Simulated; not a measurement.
# C₂H₆Si + H₂: a complex and its separated parts

Aim: how far the complex at one end of a reaction step lies below its separated, relaxed parts, level by level.

The runs use an electronic-structure code, Gaussian basis; PBE0-D4/def2-TZVP structures, single points in def2-TZVPP, no counterpoise correction.

Levels: SPW92, PBE-D4, BLYP-D4, r2SCAN-D4, B97M-V, PBE0-D4, B3LYP-D4, r2SCAN0-D4, BHLYP-D4, CAM-B3LYP-D4, wB97X-V, wB97M-V, B2PLYP, PBE-QIDH, RPA on PBE, Hartree-Fock, MP2, CCSD, CCSD(T).

Correlated methods freeze the cores. B3LYP uses VWN-RPA correlation. B2PLYP carries no dispersion term here.

56 further runs of the same task are left out: 56 set aside as unsound or not needed.

## 1. The system as given

The complex: 11 atoms, charge 0, spin multiplicity 1.

Atoms are counted from 1 here; the program's logs count them from 0.

Bond lengths: Si1–C2 1.910 Å, Si1–C3 1.910 Å, C2–H6 1.099 Å, C2–H7 1.092 Å, C2–H8 1.092 Å, C3–H9 1.092 Å, C3–H10 1.099 Å, C3–H11 1.092 Å, H4–H5 0.777 Å. Angles: C2–Si1–C3 100.3°, Si1–C2–H6 104.5°, Si1–C2–H7 112.4°, Si1–C2–H8 116.5°, H6–C2–H7 106.1°, H6–C2–H8 107.0°, H7–C2–H8 109.5°, Si1–C3–H9 116.5°, Si1–C3–H10 104.5°, Si1–C3–H11 112.4°, H9–C3–H10 107.0°, H9–C3–H11 109.5°, H10–C3–H11 106.1°.

As a file:

```xyz
11

Si    0.1108    0.3689   -1.0068
C     1.2621    0.6865    0.4835
C    -0.7389   -1.2466   -0.4450
H    -1.3227    1.5862   -0.4522
H    -1.3354    1.2610    0.2528
H     2.1541    0.0796    0.2761
H     1.6041    1.7230    0.5310
H     0.8880    0.3804    1.4630
H    -0.9125   -1.3590    0.6276
H    -0.0418   -2.0419   -0.7428
H    -1.6679   -1.4379   -0.9871
```

Its parts: C₂H₆Si holds atoms 1, 2, 3, 6, 7, 8, 9, 10, 11; H₂ holds atoms 4, 5. Each part counts its atoms afresh in its own runs.

## 2. Relaxing C₂H₆Si alone

relax-a/in.yaml reads:

```yaml
crystal:
  periodic: [false, false, false]
  atoms:
    - {symbol: Si, position_ang: [0.110781, 0.368859, -1.006764]}
    - {symbol: C, position_ang: [1.262077, 0.686535, 0.483451]}
    - {symbol: C, position_ang: [-0.738885, -1.246558, -0.444987]}
    - {symbol: H, position_ang: [2.154132, 0.079565, 0.276101]}
    - {symbol: H, position_ang: [1.604118, 1.723019, 0.531028]}
    - {symbol: H, position_ang: [0.887994, 0.380383, 1.462994]}
    - {symbol: H, position_ang: [-0.912489, -1.359037, 0.627564]}
    - {symbol: H, position_ang: [-0.041838, -2.041903, -0.742836]}
    - {symbol: H, position_ang: [-1.667869, -1.437943, -0.987127]}
basis:
  gaussian: {orbitals: def2-TZVP}
hamiltonian: {xc: pbe0, dispersion: d4}
relax: {f_tol: 0.005, max_steps: 200}
```

Command:

```bash
> dft run in.yaml --threads 2 --pin off --events-out ev --progress --plain --max-ram 4352MiB
```

After this run come: Relaxing H₂ alone; SPW92/def2-TZVPP; PBE-D4/def2-TZVPP; BLYP-D4/def2-TZVPP; r2SCAN-D4/def2-TZVPP; B97M-V/def2-TZVPP; PBE0-D4/def2-TZVPP; B3LYP-D4/def2-TZVPP; r2SCAN0-D4/def2-TZVPP; BHLYP-D4/def2-TZVPP; CAM-B3LYP-D4/def2-TZVPP; wB97X-V/def2-TZVPP; wB97M-V/def2-TZVPP; B2PLYP/def2-TZVPP; PBE-QIDH/def2-TZVPP; RPA on PBE/def2-TZVPP; CCSD(T)/def2-TZVPP; Vibrations of C₂H₆Si; Vibrations of H₂.

Before running it: what results should come out? Wanted: complex less parts, CCSD(T)/def2-TZVPP; with zero-point energy; largest T1 diagnostic.

The runs gave:

```
                              quantity         value
complex less parts, CCSD(T)/def2-TZVPP   +5.1 kJ/mol
                with zero-point energy  +19.5 kJ/mol
                 largest T1 diagnostic         0.012
```

In words: At CCSD(T) the complex lies 5.1 kJ/mol above its parts. B2PLYP is the best functional here (-0.5 kJ/mol from CCSD(T)); SPW92 is the worst (-38.5 kJ/mol). Mean unsigned error by rung: LDA 38.5, GGA 11.7, meta-GGA 9.9, hybrid 9.5, range-separated hybrid 6.3, double hybrid 5.0 kJ/mol. PBE-D4 gives a relative energy 18.1 kJ/mol too low, an error of 355 % of the reference. No counterpoise was applied, and triple zeta lacks some correlation, so the CCSD(T) reference has a basis error of its own, and close matches with it are partly luck. The restricted Hartree–Fock reference is unstable towards an unrestricted one at one or more of these structures.

Cost: 122 of the runs behind this (inputs of 2 to 11 atoms) took 0.1 s to 2.1 min of wall time each (median 3.4 s), on 2 threads of Arm Neoverse V1. Among them: PBE-D4/def2-TZVPP (5 runs, 2 to 11 atoms), 0.1 to 2.9 s each; B3LYP-D4/def2-TZVPP (5 runs, 2 to 11 atoms), 0.1 to 3.5 s each; r2SCAN-D4/def2-TZVPP (5 runs, 2 to 11 atoms), 0.35 to 4.7 s each; wB97X-V/def2-TZVPP (5 runs, 2 to 11 atoms), 0.2 to 9.5 s each; PBE0-D4/def2-TZVP relaxation (2 runs, 2 to 9 atoms), 0.2 to 30 s each; PBE0-D4/def2-TZVP vibrational analysis (5 runs, 2 to 11 atoms), 0.25 s to 2.1 min each. Each time covers all that its run computed. The hosts were shared with other jobs. The program was a development build.
